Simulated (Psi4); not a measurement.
# GeSiH6 (SMILES [SiH3][GeH3]) at SVWN5/cc-pVDZ, part 2 of 2

Psi4 1.11. Earlier steps stand in the parts before.

### 3 The triplet: the energy at USVWN5/cc-pVDZ

Contents of geh6si.dat:

```
memory 1.6 GB

molecule m {
  0 3
  Si
  Ge 1 R2
  H 1 R3 2 A3
  H 1 R4 3 A4 2 D4
  H 1 R5 4 A5 3 D5
  H 2 R6 1 A6 5 D6
  H 2 R7 6 A7 1 D7
  H 2 R8 6 A8 7 D8

  R2 = 2.377893
  R3 = 1.4868
  A3 = 110.09232
  R4 = 1.486777
  A4 = 108.82988
  D4 = 120.79651
  R5 = 1.486624
  A5 = 108.83762
  D5 = -118.46533
  R6 = 1.537786
  A6 = 110.57223
  D6 = 59.65326
  R7 = 1.537914
  A7 = 108.322
  D7 = 121.31611
  R8 = 1.537848
  A8 = 108.32378
  D8 = 117.29583
  symmetry c1
}

set {
  basis                cc-pVDZ
  reference            uks
  puream               true
  e_convergence        1e-09
  d_convergence        1e-08
  scf_type             pk
  dft_radial_points    99
  dft_spherical_points 590
  maxiter              100
}

e_tot, wfn = energy("scf", dft_functional={"name": "SVWN5", "x_functionals": {"LDA_X": {}}, "c_functionals": {"LDA_C_VWN": {}}}, return_wfn=True)
oeprop(wfn, "MULLIKEN_CHARGES", "WIBERG_LOWDIN_INDICES", "MAYER_INDICES")
```

Launch:

```console
psi4 -n 1 geh6si.dat geh6si.out
```

geh6si.out:

```text
Psi4 1.11 release

   => Loading Basis Set <=

    Name: CC-PVDZ
    Role: ORBITAL
    Keyword: BASIS

         ---------------------------------------------------------
                                   SCF
                              UKS Reference
                        1 Threads,   1525 MiB Core
         ---------------------------------------------------------

  ==> Geometry <==

    Molecular point group: c1
    Full point group: C1

    Geometry (in Angstrom), charge = 0, multiplicity = 3:

       Center              X                  Y                   Z               Mass
    ------------   -----------------  -----------------  -----------------  -----------------
         SI          -0.000016258076     0.000000449614    -1.695832434026    27.976926534650
         GE          -0.000016258076     0.000000449614     0.682060565974    73.921177761000
         H           -0.000016258076     1.396314259914    -2.206598508825     1.007825032230
[... 4 lines of this table left out ...]
         H           -1.242444695246     0.726371522338     1.224032072904     1.007825032230

  Running in c1 symmetry.

  Rotational constants: A =      1.38641  B =      0.12026  C =      0.12026 [cm^-1]
  Rotational constants: A =  41563.56180  B =   3605.40287  C =   3605.39878 [MHz]
  Nuclear repulsion =  172.848351549781398

  Charge       = 0
  Multiplicity = 3
  Electrons    = 52
  Nalpha       = 27
  Nbeta        = 25

  ==> Algorithm <==

  SCF Algorithm Type is PK.
  DIIS enabled.
  MOM disabled.
  Fractional occupation disabled.
  Guess Type is SAD.
  Energy threshold   = 1.00e-09
  Density threshold  = 1.00e-08
  Integral threshold = 1.00e-12

  ==> Primary Basis <==

  Basis Set: CC-PVDZ
    Blend: CC-PVDZ
    Number of shells: 37
    Number of basis functions: 75
    Number of Cartesian functions: 78
    Spherical Harmonics?: true
    Max angular momentum: 2

  ==> DFT Potential <==

   => LibXC <=

    Version 7.1.2

   => Composite Functional: SVWN5 <=

    Slater exchange
    Vosko, Wilk & Nusair (VWN5)

    Deriv               =              1
    GGA                 =          FALSE
    Meta                =          FALSE

    Exchange Hybrid     =          FALSE
    MP2 Hybrid          =          FALSE

   => Exchange Functionals <=

    1.0000         XC_LDA_X

   => Correlation Functionals <=

    1.0000     XC_LDA_C_VWN

   => LibXC Density Thresholds  <==

    XC_LDA_C_VWN:  1.00E-15
    XC_LDA_X:  1.00E-15

   => Molecular Quadrature <=

    Radial Scheme          =       TREUTLER
    Pruning Scheme         =           NONE
    Nuclear Scheme         =       TREUTLER

    Blocking Scheme        =         OCTREE
    BS radius alpha        =              1
    Pruning alpha          =              1
    Radial Points          =             99
    Spherical Points       =            590
    Total Points           =         443027
    Total Blocks           =           3178
    Max Points             =            256
    Max Functions          =             75
    Weights Tolerance      =       1.00E-15

  ==> Integral Setup <==

  Using in-core PK algorithm.
   Calculation information:
      Number of atoms:                   8
      Number of AO shells:              37
      Number of primitives:            170
      Number of atomic orbitals:        78
      Number of basis functions:        75

      Integral cutoff                 1.00e-12
      Number of threads:                 1

  Performing in-core PK
  Using 8125350 doubles for integral storage.
  We computed 245157 shell quartets total.
  Whereas there are 247456 unique shell quartets.

  ==> DiskJK: Disk-Based J/K Matrices <==

    J tasked:                  Yes
    K tasked:                   No
    wK tasked:                  No
    Memory [MiB]:              926
    Schwarz Cutoff:          1E-12

  Cached 100.0% of DFT collocation blocks in 0.212 [GiB].

  Minimum eigenvalue in the overlap matrix is 7.4321377926E-03.
  Reciprocal condition number of the overlap matrix is 1.8031297918E-03.
    Using symmetric orthogonalization.

  ==> Pre-Iterations <==

  SCF Guess: Superposition of Atomic Densities via on-the-fly atomic UHF (no occupation information).

   -------------------------
    Irrep   Nso     Nmo
   -------------------------
     A         75      75
   -------------------------
    Total      75      75
   -------------------------

  ==> Iterations <==

                        Total Energy        Delta E     RMS |[F,P]|

   @UKS iter SAD: -2362.28678243457216   -2.36229e+03   0.00000e+00
   @UKS iter   1: -2364.34963112583455   -2.06285e+00   1.69463e-02 DIIS/ADIIS
   @UKS iter   2: -2362.23921618229451    2.11041e+00   4.18207e-02 DIIS/ADIIS
   @UKS iter   3: -2365.28140451227455   -3.04219e+00   5.78145e-03 DIIS/ADIIS
   @UKS iter   4: -2365.34282233107297   -6.14178e-02   3.21287e-03 DIIS/ADIIS
   @UKS iter   5: -2365.40274012949158   -5.99178e-02   1.98537e-03 DIIS/ADIIS
   @UKS iter   6: -2365.42784124834316   -2.51011e-02   9.03927e-04 DIIS/ADIIS
   @UKS iter   7: -2365.42978919953975   -1.94795e-03   6.78924e-04 DIIS/ADIIS
   @UKS iter   8: -2365.43372599866916   -3.93680e-03   1.88082e-04 DIIS/ADIIS
   @UKS iter   9: -2365.43394352528730   -2.17527e-04   7.96239e-05 DIIS
   @UKS iter  10: -2365.43397302347603   -2.94982e-05   4.91058e-05 DIIS
   @UKS iter  11: -2365.43398850034646   -1.54769e-05   2.49019e-05 DIIS
   @UKS iter  12: -2365.43399358828810   -5.08794e-06   6.33863e-06 DIIS
   @UKS iter  13: -2365.43399391564617   -3.27358e-07   2.89943e-06 DIIS
   @UKS iter  14: -2365.43399397032817   -5.46820e-08   1.40124e-06 DIIS
   @UKS iter  15: -2365.43399398337033   -1.30422e-08   5.78090e-07 DIIS
   @UKS iter  16: -2365.43399398634892   -2.97860e-09   1.11538e-07 DIIS
   @UKS iter  17: -2365.43399398644306   -9.41327e-11   2.50351e-08 DIIS
   @UKS iter  18: -2365.43399398644624   -3.18323e-12   1.32473e-08 DIIS
   @UKS iter  19: -2365.43399398644715   -9.09495e-13   4.62671e-09 DIIS
  Energy and wave function converged.

  ==> Post-Iterations <==

   Electrons on quadrature grid:
      Nalpha   =   26.9999997798 ; deviation = -2.202e-07
      Nbeta    =   24.9999999995 ; deviation = -4.777e-10
      Ntotal   =   51.9999997793 ; deviation = -2.207e-07

   @Spin Contamination Metric:   1.880798350E-03
   @S^2 Expected:                2.000000000E+00
   @S^2 Observed:                2.001880798E+00
   @S   Expected:                1.000000000E+00
   @S   Observed:                1.000000000E+00

    Orbital Energies [Eh]
    ---------------------

    Alpha Occupied:

       1A   -396.361257     2A    -65.139394     3A    -49.138081
       4A    -43.810709     5A    -43.808101     6A    -43.808100
       7A     -5.978872     8A     -5.044840     9A     -4.217714
[... 5 lines of this table left out ...]
      25A     -0.317302    26A     -0.312596    27A     -0.046218

    Alpha Virtual:

      28A     -0.035670    29A     -0.035666    30A     -0.004725
      31A      0.021895    32A      0.021938    33A      0.027263
      34A      0.154913    35A      0.201167    36A      0.201175
[... 12 lines of this table left out ...]
      73A      1.807599    74A      1.926860    75A      1.926940

    Beta Occupied:

       1A   -396.359812     2A    -65.136114     3A    -49.137030
       4A    -43.808730     5A    -43.807190     6A    -43.807189
       7A     -5.976701     8A     -5.040555     9A     -4.214199
[... 4 lines of this table left out ...]
      22A     -0.332808    23A     -0.332778    24A     -0.306330
      25A     -0.306293

    Beta Virtual:

      26A     -0.273177    27A     -0.017638    28A     -0.016691
      29A     -0.016674    30A      0.009731    31A      0.032165
      32A      0.032189    33A      0.043044    34A      0.182096
[... 13 lines of this table left out ...]
      74A      1.938386    75A      1.938488

    Final Occupation by Irrep:
              A
    DOCC [    25 ]
    SOCC [     2 ]
    NA   [    27 ]
    NB   [    25 ]

  @UKS Final Energy: -2365.43399398644715

   => Energetics <=

    Nuclear Repulsion Energy =            172.8483515497813983
    One-Electron Energy =               -3641.8265998749202481
    Two-Electron Energy =                1201.1702354838403153
    DFT Exchange-Correlation Energy =     -97.6259811451488417
    Empirical Dispersion Energy =           0.0000000000000000
    VV10 Nonlocal Energy =                  0.0000000000000000
    Total Energy =                      -2365.4339939864471489

  UHF NO Occupations:
  HONO-2 :   25  A 1.9996303
  HONO-1 :   26  A 1.0000000
  HONO-0 :   27  A 1.0000000
  LUNO+0 :   28  A 0.0003697
  LUNO+1 :   29  A 0.0001946
  LUNO+2 :   30  A 0.0001934
  LUNO+3 :   31  A 0.0001224

Computation Completed

Properties will be evaluated at   0.000000,   0.000000,   0.000000 [a0]

Properties computed using the SCF density matrix

 Multipole Moments:

 ------------------------------------------------------------------------------------
     Multipole            Electronic (a.u.)      Nuclear  (a.u.)        Total (a.u.)
 ------------------------------------------------------------------------------------

 L = 1.  Multiply by 2.5417464519 to convert [e a0] to [Debye]
 Dipole X            :         -0.0014884            0.0016931            0.0002047
 Dipole Y            :         -0.0000098           -0.0000468           -0.0000567
 Dipole Z            :          9.2938145           -9.1976027            0.0962118
 Magnitude           :                                                    0.0962120

 ------------------------------------------------------------------------------------

	total time  =         22 seconds =       0.37 minutes

Properties will be evaluated at   0.000000,   0.000000,   0.000000 [a0]
OEProp: No title given, name of density matrix used for the following properties is 'SCF alpha density'
  Mulliken Charges: (a.u.)
   Center  Symbol    Alpha    Beta     Spin     Total
       1    SI     7.58853  6.60947  0.97906 -0.19800
       2    GE    16.35078 15.65271  0.69806 -0.00349
       3     H     0.48611  0.46348  0.02263  0.05042
[... 4 lines of this table left out ...]
       8     H     0.53423  0.44910  0.08513  0.01667

   Total alpha = 27.00000, Total beta = 25.00000, Total charge =  0.00000

  Mayer Bond Indices:

  Total Bond Index:
  Irrep: 1 Size: 8 x 8

                 1                   2                   3                   4                   5

    1     0.00000000000000    -0.02007903335372     0.93851434661562     0.93862599495697     0.93853833575038
    2    -0.02007903335372     0.00000000000000     0.01212835270939     0.01219392675899     0.01221531355059
    3     0.93851434661562     0.01212835270939     0.00000000000000     0.01074497787160     0.01074981973318
[... 4 lines of this table left out ...]
    8     0.04835465618339     0.90669077867488     0.00407228755513     0.00404198142505     0.00223646066693

                 6                   7                   8

    1     0.04822417371529     0.04793921355487     0.04835465618339
    2     0.90683306928754     0.90721742377520     0.90669077867488
    3     0.00402156478665     0.00226859793561     0.00407228755513
[... 4 lines of this table left out ...]
    8     0.01699488952643     0.01698725328637     0.00000000000000

  Alpha Contribution:
  Irrep: 1 Size: 8 x 8

                 1                   2                   3                   4                   5

    1     0.00000000000000    -0.17112098781945     0.48695709261415     0.48700351317229     0.48700379674623
    2    -0.17112098781945     0.00000000000000     0.00121236194536     0.00130204673571     0.00128085159551
    3     0.48695709261415     0.00121236194536     0.00000000000000     0.00157541983786     0.00157507323342
[... 4 lines of this table left out ...]
    8     0.03848316656562     0.46216655620028     0.00100492410646     0.00101873992395     0.00247072064834

                 6                   7                   8

    1     0.03830002236055     0.03803806322478     0.03848316656562
    2     0.46240606812494     0.46273557732077     0.46216655620028
    3     0.00098473714430     0.00250434695050     0.00100492410646
[... 4 lines of this table left out ...]
    8     0.00307717832681     0.00306489649848     0.00000000000000

  Beta Contribution:
  Irrep: 1 Size: 8 x 8

                 1                   2                   3                   4                   5

    1     0.00000000000000     0.15104195446572     0.45155725400146     0.45162248178468     0.45153453900415
    2     0.15104195446572     0.00000000000000     0.01091599076404     0.01089188002328     0.01093446195509
    3     0.45155725400146     0.01091599076404     0.00000000000000     0.00916955803374     0.00917474649976
[... 4 lines of this table left out ...]
    8     0.00987148961778     0.44452422247460     0.00306736344867     0.00302324150110    -0.00023425998141

                 6                   7                   8

    1     0.00992415135474     0.00990115033009     0.00987148961778
    2     0.44442700116260     0.44448184645443     0.44452422247460
    3     0.00303682764236    -0.00023574901489     0.00306736344867
[... 4 lines of this table left out ...]
    8     0.01391771119961     0.01392235678789     0.00000000000000

  Atomic Valences:

 #  #
 Irrep: 1
      1:    2.940117687422804
      2:    2.737199831402872
      3:    0.982499947207186
      4:    0.982664563051998
      5:    0.982610142932822
      6:    0.999408744634456
      7:    0.999535376808764
      8:    0.999378307318179

  Wiberg Bond Indices using Orthogonal Lowdin Orbitals:

  Total Bond Index:
  Irrep: 1 Size: 8 x 8

                 1                   2                   3                   4                   5

    1     0.00000000000000     0.69830387381149     0.97905183442690     0.97919679544614     0.97912003324746
    2     0.69830387381149     0.00000000000000     0.04695079490053     0.04695141879362     0.04701773850557
    3     0.97905183442690     0.04695079490053     0.00000000000000     0.01654944834754     0.01655182547468
[... 4 lines of this table left out ...]
    8     0.05975785249366     0.97964782449184     0.00334614746260     0.00329990672366     0.00456147247628

                 6                   7                   8

    1     0.05972980866302     0.05953914219679     0.05975785249366
    2     0.97961141038079     0.97967191579748     0.97964782449184
    3     0.00329571802113     0.00458592491196     0.00334614746260
[... 4 lines of this table left out ...]
    8     0.01895857119894     0.01894997602101     0.00000000000000

  Alpha Contribution:
  Irrep: 1 Size: 8 x 8

                 1                   2                   3                   4                   5

    1     0.00000000000000     0.46327638974556     0.51084690673463     0.51094119789151     0.51094215540356
    2     0.46327638974556     0.00000000000000     0.01766925713672     0.01771295146341     0.01771291213478
    3     0.51084690673463     0.01766925713672     0.00000000000000     0.00730086420378     0.00730063181400
[... 4 lines of this table left out ...]
    8     0.03438231005514     0.50722457662168     0.00082745687198     0.00082491802891     0.00392203679821

                 6                   7                   8

    1     0.03427331377608     0.03411465401078     0.03438231005514
    2     0.50728543309676     0.50729352202898     0.50722457662168
    3     0.00080934644214     0.00394729897818     0.00082745687198
[... 4 lines of this table left out ...]
    8     0.00807925439511     0.00806867254185     0.00000000000000

  Beta Contribution:
  Irrep: 1 Size: 8 x 8

                 1                   2                   3                   4                   5

    1     0.00000000000000     0.23502748406593     0.46820492769227     0.46825559755464     0.46817787784390
    2     0.23502748406593     0.00000000000000     0.02928153776382     0.02923846733021     0.02930482637079
    3     0.46820492769227     0.02928153776382     0.00000000000000     0.00924858414376     0.00925119366069
[... 4 lines of this table left out ...]
    8     0.02537554243851     0.47242324787016     0.00251869059061     0.00247498869475     0.00063943567807

                 6                   7                   8

    1     0.02545649488694     0.02542448818601     0.02537554243851
    2     0.47232597728403     0.47237839376851     0.47242324787016
    3     0.00248637157899     0.00063862593379     0.00251869059061
[... 4 lines of this table left out ...]
    8     0.01087931680383     0.01088130347916     0.00000000000000

  Atomic Valences:

 #  #
 Irrep: 1
      1:    3.814699340285459
      2:    3.778154976681320
      3:    1.070331693545347
      4:    1.070455206676634
      5:    1.070464190375544
      6:    1.088470569371743
      7:    1.088346438413820
      8:    1.088521750867986

    Psi4 run time: 0:00:22.65
```

Wall time 24 s (1 thread of Intel Xeon 6975P-C (Granite Rapids), shared host); peak memory 0.74 GiB.

### 4 Summary of results

This closing draws on all 2 parts.

Level: SVWN5/cc-pVDZ.

```
                                        quantity           value
                           singlet: total energy  -2365.67326 Eh
                          singlet: dipole moment          0.07 D
                            singlet: HOMO energy        -7.21 eV
                            singlet: LUMO energy        -0.40 eV
                          singlet: HOMO–LUMO gap         6.81 eV
               singlet: largest force on an atom      0.555 eV/Å
                           triplet: total energy  -2365.43399 Eh
                          triplet: dipole moment          0.24 D
     triplet: HOMO energy (highest over α and β)        -1.26 eV
                                   triplet: ⟨S²⟩           2.002
vertical energy of the triplet above the singlet        6.511 eV
```

What this shows: At this shape the triplet lies 6.51 eV (150 kcal/mol) above the singlet. The largest force (singlet) is 0.56 eV/Å: the shape isn't a stationary point for this species at this level.
